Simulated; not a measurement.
# Tl2SnH4: from a guess to a relaxed structure, part 4 of 4

Aim: relax a trial structure of Tl2SnH4 and see where it ends.

DFT PBE, scalar-relativistic, plane waves, PAW. Earlier steps stand in the parts before.

### Step 6. The same system, input altered

The input, input.yaml:

```yaml
crystal:
  lattice:
    - [3.6161699952, 0.0, 0.0]
    - [-1.8080849976, 3.1316950803, 0.0]
    - [0.0, 0.0, 11.938898631]
  atoms:
    - { symbol: Tl, position: [0.0, 0.0, 0.759126775] }
    - { symbol: Tl, position: [0.0, 0.0, 0.240873225] }
    - { symbol: Sn, position: [0.3333333333, 0.6666666667, 0.0] }
    - { symbol: H, position: [0.0, 0.0, 0.4181610732] }
    - { symbol: H, position: [0.0, 0.0, 0.5818389268] }
    - { symbol: H, position: [0.0, 0.0, 0.5] }
    - { symbol: H, position: [0.0, 0.0, 0.0] }
basis:
  ecutwfc: 420
kpoints:
  mp_grid: { grid: [12, 12, 4] }
hamiltonian:
  xc: pbe
scf:
  occupations: { method: gaussian, width: 0.1 }
  convergence: { dr2_threshold: 0.0 }
  max_iter: 80
output:
  forces: true
  eigenvalues: true
  stress: true
relax:
  adjacent_minimum: "off"
  f_tol: 0.01
  max_steps: 80
  cell: { stress_tol: 0.05 }
```

Run with:

```bash
$ dft run input.yaml --threads 1 --pin off --max-ram 2560MiB --backend cpu --events-out ev --progress --plain --runs-dir out
```

The log of the run:

```text
Error: invalid value for `scf.convergence.dr2_threshold`: must be finite and > 0; got 0 eV
```

Run time: 0.02 s. Hardware: 1 thread of Arm Neoverse V2, shared host; peak memory 0.03 GiB.

### Step 7. Reading the log

The program refused the input before any cycle. It says: «invalid value for `scf.convergence.dr2_threshold`: must be finite and > 0; got 0 eV»

Look at the input: scf.convergence.dr2_threshold is 0.0. A value lies outside the range that the key allows.

The cure: delete scf.convergence.dr2_threshold (the default then holds).

### Step 8. What came out

What follows sums up all 4 parts. Changes of volume or cell count from the first structure of part 1.

| quantity | value |
| --- | --- |
| symmetry at the end (tolerance 0.05 Å) | space group P-6m2 (No. 187) |
| conventional cell | a = 3.701 Å, b = 3.701 Å, c = 11.740 Å, α = 90.00°, β = 90.00°, γ = 120.00° |
| volume | 19.89 Å³/atom |
| energy over the elements (uncorrected; H, N, O, F and Cl as molecules), grey Sn | +0.38 eV/atom |
| gap on the mesh | none (metal) |

**Reading.** The space group P-6m2 (No. 187) is kept, and the volume per atom shrinks by 29.2 % from the first guess. The formation energy is positive, so the separate elements lie lower. No finished test with a distortion of lower symmetry is shown, so the end may be a saddle point. The runs treat Tl without spin-orbit coupling. Where forces pass 15 eV/Å atoms stand far too close, the PAW spheres overlap strongly and those numbers are rough.
